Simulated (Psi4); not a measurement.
# CH2Se (methaneselone): MP2/6-31G(d) (spherical functions, sweep point 8)

Aim: the vertical ionisation energy of CH2Se (methaneselone) at MP2/6-31G* (spherical functions, sweep point 8), from 2 runs. 

Program for the calculation: Psi4 1.11.

12 further runs of the same task are left out: 2 for a known fault of the program, 8 that didn't finish, 2 set aside as unsound or not needed.

### Step 1. The molecule

The species is CH2Se (4 atoms), meant as a singlet with charge 0. SMILES: `C=[Se]`. Geometry: relaxed at PBE0-D4/def2-TZVP.

Bond lengths: C1–Se2 1.741 Å, C1–H3 1.087 Å, C1–H4 1.087 Å. Angles: Se2–C1–H3 121.8°, Se2–C1–H4 121.8°, H3–C1–H4 116.4°.

### Step 2. The energy at MP2/6-31G(d) (spherical functions, sweep point 8)

File job.inp:

```
memory 1.6 GB

molecule m {
  0 1
  C     -0.129440    -0.027430    -0.068180
  Se     1.384110     0.293380     0.729180
  H     -0.586530    -1.013730    -0.053570
  H     -0.668140     0.747780    -0.607410
  units angstrom
  symmetry c1
}

set basis 6-31G*
set reference rhf
set puream true
set scf_type pk
set num_frozen_docc 10
set mp2_type conv

energy("mp2")
```

The run is started by

```bash
$ psi4 -i job.inp -o job.out -n 1
```

job.out:

```text
Psi4 1.11 release

   => Loading Basis Set <=

    Name: 6-31G*
    Role: ORBITAL
    Keyword: BASIS

         ---------------------------------------------------------
                                   SCF
                              RHF Reference
                        1 Threads,   1525 MiB Core
         ---------------------------------------------------------

  ==> Geometry <==

    Molecular point group: c1
    Full point group: C1

    Geometry (in Angstrom), charge = 0, multiplicity = 1:

       Center              X                  Y                   Z               Mass
    ------------   -----------------  -----------------  -----------------  -----------------
         C           -1.277028595215    -0.270676990300    -0.672756856354    12.000000000000
         SE           0.236521404785     0.050133009700     0.124603143646    79.916521800000
         H           -1.734118595215    -1.256976990300    -0.658146856354     1.007825032230
         H           -1.815728595215     0.504533009700    -1.211986856354     1.007825032230

  Running in c1 symmetry.

  Rotational constants: A =      9.79227  B =      0.41945  C =      0.40222 [cm^-1]
  Rotational constants: A = 293564.79030  B =  12574.71735  C =  12058.20931 [MHz]
  Nuclear repulsion =   82.595050733865449

  Charge       = 0
  Multiplicity = 1
  Electrons    = 42
  Nalpha       = 21
  Nbeta        = 21

  ==> Algorithm <==

  SCF Algorithm Type is PK.
  DIIS enabled.
  MOM disabled.
  Fractional occupation disabled.
  Guess Type is SAD.
  Energy threshold   = 1.00e-08
  Density threshold  = 1.00e-08
  Integral threshold = 1.00e-12

  ==> Primary Basis <==

  Basis Set: 6-31G*
    Blend: 6-31G*
    Number of shells: 22
    Number of basis functions: 50
    Number of Cartesian functions: 54
    Spherical Harmonics?: true
    Max angular momentum: 2

  ==> Integral Setup <==

  Using in-core PK algorithm.
   Calculation information:
      Number of atoms:                   4
      Number of AO shells:              22
      Number of primitives:             66
      Number of atomic orbitals:        54
      Number of basis functions:        50

      Integral cutoff                 1.00e-12
      Number of threads:                 1

  Performing in-core PK
  Using 1626900 doubles for integral storage.
  We computed 31311 shell quartets total.
  Whereas there are 32131 unique shell quartets.

  ==> DiskJK: Disk-Based J/K Matrices <==

    J tasked:                  Yes
    K tasked:                  Yes
    wK tasked:                  No
    Memory [MiB]:             1144
    Schwarz Cutoff:          1E-12

  Minimum eigenvalue in the overlap matrix is 2.2900527279E-02.
  Reciprocal condition number of the overlap matrix is 5.5994794648E-03.
    Using symmetric orthogonalization.

  ==> Pre-Iterations <==

  SCF Guess: Superposition of Atomic Densities via on-the-fly atomic UHF (no occupation information).

   -------------------------
    Irrep   Nso     Nmo
   -------------------------
     A         50      50
   -------------------------
    Total      50      50
   -------------------------

  ==> Iterations <==

                        Total Energy        Delta E     RMS |[F,P]|

   @RHF iter SAD: -2435.16892726327296   -2.43517e+03   0.00000e+00
   @RHF iter   1: -2437.99898287781662   -2.83006e+00   3.38209e-02 DIIS/ADIIS
   @RHF iter   2: -2438.29235067028003   -2.93368e-01   2.18678e-02 DIIS/ADIIS
   @RHF iter   3: -2438.51689077039555   -2.24540e-01   2.29695e-03 DIIS/ADIIS
   @RHF iter   4: -2438.52326078304714   -6.37001e-03   5.71022e-04 DIIS/ADIIS
   @RHF iter   5: -2438.52382529122315   -5.64508e-04   8.01084e-05 DIIS
   @RHF iter   6: -2438.52384668991772   -2.13987e-05   1.60893e-05 DIIS
   @RHF iter   7: -2438.52384799070342   -1.30079e-06   5.03465e-06 DIIS
   @RHF iter   8: -2438.52384814308334   -1.52380e-07   1.98576e-06 DIIS
   @RHF iter   9: -2438.52384816644690   -2.33636e-08   5.64446e-07 DIIS
   @RHF iter  10: -2438.52384816808308   -1.63618e-09   4.83832e-08 DIIS
   @RHF iter  11: -2438.52384816809217   -9.09495e-12   5.81912e-09 DIIS
  Energy and wave function converged.

  ==> Post-Iterations <==

    Orbital Energies [Eh]
    ---------------------

    Doubly Occupied:

       1A   -460.829564     2A    -60.666884     3A    -54.271137
       4A    -54.270538     5A    -54.269356     6A    -11.320652
       7A     -8.916399     8A     -6.649729     9A     -6.649389
      10A     -6.640808    11A     -2.620021    12A     -2.618563
      13A     -2.609029    14A     -2.608492    15A     -2.606118
      16A     -1.026237    17A     -0.799894    18A     -0.638997
      19A     -0.513210    20A     -0.388202    21A     -0.328348

    Virtual:

      22A      0.039879    23A      0.186666    24A      0.274681
      25A      0.283364    26A      0.353708    27A      0.434151
      28A      0.466490    29A      0.508546    30A      0.675762
      31A      0.684535    32A      0.772663    33A      0.783038
      34A      0.798898    35A      0.820864    36A      1.060055
      37A      1.076074    38A      1.160477    39A      1.217551
      40A      1.231056    41A      1.907147    42A      2.085124
      43A      2.324454    44A      2.452230    45A      2.506643
      46A      4.803158    47A      4.805432    48A      4.869826
      49A      4.923816    50A      5.003246

    Final Occupation by Irrep:
              A
    DOCC [    21 ]
    NA   [    21 ]
    NB   [    21 ]

  @RHF Final Energy: -2438.52384816809217

   => Energetics <=

    Nuclear Repulsion Energy =             82.5950507338654489
    One-Electron Energy =               -3559.7546636286779176
    Two-Electron Energy =                1038.6357647267207085
    Total Energy =                      -2438.5238481680917175

Computation Completed

Properties will be evaluated at   0.000000,   0.000000,   0.000000 [a0]

Properties computed using the SCF density matrix

 Multipole Moments:

 ------------------------------------------------------------------------------------
     Multipole            Electronic (a.u.)      Nuclear  (a.u.)        Total (a.u.)
 ------------------------------------------------------------------------------------

 L = 1.  Multiply by 2.5417464519 to convert [e a0] to [Debye]
 Dipole X            :          5.2572499           -5.9909817           -0.7337318
 Dipole Y            :          1.1143388           -1.2698650           -0.1555261
 Dipole Z            :          2.7696109           -3.1561600           -0.3865491
 Magnitude           :                                                    0.8437838

 ------------------------------------------------------------------------------------

	total time  =          1 seconds =       0.02 minutes
 MINTS: Wrapper to libmints.

   Calculation information:
      Number of threads:                 1
      Number of atoms:                   4
      Number of AO shells:              22
      Number of SO shells:              22
      Number of primitives:             66
      Number of atomic orbitals:        54
      Number of basis functions:        50

      Number of irreps:                  1
      Integral cutoff                 1.00e-12
      Number of functions per irrep: [  50 ]

 OEINTS: Overlap, kinetic, potential, dipole, and quadrupole integrals
         stored in file 35.

      Computing two-electron integrals...done
      Computed 677607 non-zero two-electron integrals.
        Stored in file 33.

  Module OCC Options:
  ----------------------------------------------------------------------------
  ACTIVE                        => (empty)
  BASIS_RELATIVISTIC            => (empty)
  BENCH                         => (empty)
  CACHELEVEL                    => (empty)
  CCL_ENERGY                    => (empty)
  CC_MAXITER                    => (empty)
  CC_TYPE                       => (empty)
  CEPA_OS_SCALE                 => (empty)
  CEPA_SOS_SCALE                => (empty)
  CEPA_SS_SCALE                 => (empty)
  CEPA_TYPE                     => (empty)
  CI_TYPE                       => (empty)
  CUBEPROP_BASIS_FUNCTIONS      => (empty)
  CUBEPROP_FILEPATH             => (empty)
  CUBEPROP_ISOCONTOUR_THRESHOLD => (empty)
  CUBEPROP_ORBITALS             => (empty)
  CUBEPROP_TASKS                => (empty)
  CUBIC_BASIS_TOLERANCE         => (empty)
  CUBIC_BLOCK_MAX_POINTS        => (empty)
  CUBIC_GRID_OVERAGE            => (empty)
  CUBIC_GRID_SPACING            => (empty)
  CUTOFF                        => (empty)
  DDX                           => (empty)
  DEBUG                         => (empty)
  DERTYPE                       => (empty)
  DF_BASIS_CC                   => (empty)
  DIE_IF_NOT_CONVERGED          => (empty)
  DIIS_MAX_VECS                 => (empty)
  DIIS_MIN_VECS                 => (empty)
  DKH_ORDER                     => (empty)
  DOCC                          => (empty)
  DO_DIIS                       => (empty)
  DO_LEVEL_SHIFT                => (empty)
  DO_SCS                        => (empty)
  DO_SOS                        => (empty)
  E3_SCALE                      => (empty)
  EA_POLES                      => (empty)
  EKT_EA                        => (empty)
  EKT_IP                        => (empty)
  EP_EA_POLES                   => (empty)
  EP_IP_POLES                   => (empty)
  EP_MAXITER                    => (empty)
  EXTERNAL_POTENTIAL_SYMMETRY   => (empty)
  E_CONVERGENCE                 => 1e-06           !
  FREEZE_CORE                   => (empty)
  FREEZE_CORE_POLICY            => (empty)
  FROZEN_DOCC                   => (empty)
  FROZEN_UOCC                   => (empty)
  INTEGRAL_PACKAGE              => (empty)
  IP_POLES                      => (empty)
  LEVEL_SHIFT                   => (empty)
  LITERAL_CFOUR                 => (empty)
  LS_THC_BASIS_TOLERANCE        => (empty)
  LS_THC_DF                     => (empty)
  LS_THC_PRUNING_SCHEME         => (empty)
  LS_THC_RADIAL_POINTS          => (empty)
  LS_THC_SPHERICAL_POINTS       => (empty)
  LS_THC_S_EPSILON              => (empty)
  LS_THC_WEIGHTS_TOLERANCE      => (empty)
  MAT_NUM_COLUMN_PRINT          => (empty)
  MAX_MOGRAD_CONVERGENCE        => (empty)
  MAX_RADIAL_MOMENT             => (empty)
  MBIS_D_CONVERGENCE            => (empty)
  MBIS_MAXITER                  => (empty)
  MBIS_PRUNING_SCHEME           => (empty)
  MBIS_RADIAL_POINTS            => (empty)
  MBIS_SPHERICAL_POINTS         => (empty)
  MOGRAD_DAMPING                => (empty)
  MOLDEN_WITH_VIRTUAL           => (empty)
  MO_MAXITER                    => (empty)
  MO_READ                       => (empty)
  MO_STEP_MAX                   => (empty)
  MO_WRITE                      => (empty)
  MP2_OS_SCALE                  => (empty)
  MP2_SOS_SCALE                 => (empty)
  MP2_SOS_SCALE2                => (empty)
  MP2_SS_SCALE                  => (empty)
  MP2_TYPE                      => CONV            !
  MP_TYPE                       => (empty)
  NAT_ORBS                      => (empty)
  NUM_FROZEN_DOCC               => 10              !
  NUM_FROZEN_UOCC               => (empty)
  NUM_GPUS                      => (empty)
  OCC_ORBS_PRINT                => (empty)
  OEPROP                        => (empty)
  OPT_METHOD                    => (empty)
  ORBITAL_OPTIMIZER_PACKAGE     => (empty)
  ORB_OPT                       => FALSE           !
  ORB_RESP_SOLVER               => (empty)
  ORTH_TYPE                     => (empty)
  OS_SCALE                      => (empty)
  PARENT_SYMMETRY               => (empty)
  PCG_BETA_TYPE                 => (empty)
  PCG_CONVERGENCE               => (empty)
  PCG_MAXITER                   => (empty)
  PCM                           => (empty)
  PE                            => (empty)
  PRINT                         => (empty)
  PRINT_NOONS                   => (empty)
  PROPERTIES                    => (empty)
  PROPERTIES_ORIGIN             => (empty)
  PUREAM                        => TRUE            !
  QC_MODULE                     => (empty)
  RAS1                          => (empty)
  RAS2                          => (empty)
  RAS3                          => (empty)
  RAS4                          => (empty)
  RELATIVISTIC                  => (empty)
  RELAXED                       => (empty)
  REMP_A                        => (empty)
  RESTRICTED_DOCC               => (empty)
  RESTRICTED_UOCC               => (empty)
  RMS_MOGRAD_CONVERGENCE        => (empty)
  R_CONVERGENCE                 => (empty)
  SCF_TYPE                      => PK              !
  SCREENING                     => (empty)
  SCS_TYPE                      => (empty)
  SOCC                          => (empty)
  SOS_TYPE                      => (empty)
  SPIN_SCALE_TYPE               => NONE            !
  SS_SCALE                      => (empty)
  SYMMETRIZE                    => (empty)
  TPDM_ABCD_TYPE                => (empty)
  WFN                           => (empty)
  WFN_TYPE                      => OMP2            !
  WRITER_FILE_LABEL             => (empty)
  ZORA_BASIS_TOLERANCE          => (empty)
  ZORA_NR_DEBUG                 => (empty)
  ZORA_PRUNING_SCHEME           => (empty)
  ZORA_RADIAL_POINTS            => (empty)
  ZORA_SPHERICAL_POINTS         => (empty)

 ==============================================================================
 ==============================================================================
 ==============================================================================

                             MP2

 ==============================================================================
 ==============================================================================
 ==============================================================================

	MO spaces per irreps...

	IRREP   FC    OCC   VIR  FV
	==============================
	   A    10    11    29    0
	==============================

	Memory is   1600 MB
	Cost of iabc is      0 MB
	Cost of abcd is      0 MB
	Switching to the incore algorithm for iabc..
	Switching to the incore algorithm for abcd..

	Computing MP2 energy using SCF MOs (Canonical MP2)...
	==============================================================================
	Nuclear Repulsion Energy (a.u.)    :    82.59505073386545
	SCF Energy (a.u.)                  : -2438.52384816809217
	REF Energy (a.u.)                  : -2438.52384816809217
	Alpha-Alpha Contribution (a.u.)    :    -0.05604527282523
	Alpha-Beta Contribution (a.u.)     :    -0.27253523083024
	Beta-Beta Contribution (a.u.)      :    -0.05604527282523
	Scaled_SS Correlation Energy (a.u.):    -0.03736351521682
	Scaled_OS Correlation Energy (a.u.):    -0.32704227699629
	SCS-MP2 Total Energy (a.u.)        : -2438.88825396030506
	SOS-MP2 Total Energy (a.u.)        : -2438.85089044508868
	SCSN-MP2 Total Energy (a.u.)       : -2438.72112752843668
	SCS-MP2-VDW Total Energy (a.u.)    : -2438.92873853638002
	SOS-PI-MP2 Total Energy (a.u.)     : -2438.90539749125446
	MP2 Correlation Energy (a.u.)      :    -0.38462577648070
	MP2 Total Energy (a.u.)            : -2438.90847394457296
	==============================================================================

	total time  =          0 seconds =       0.00 minutes

    Psi4 run time: 0:00:02.25
```

It took 3.9 s on 1 thread of Intel Xeon at 2.70GHz, shared host; peak memory 0.21 GiB.

(Part 1 of 2 ends here.)
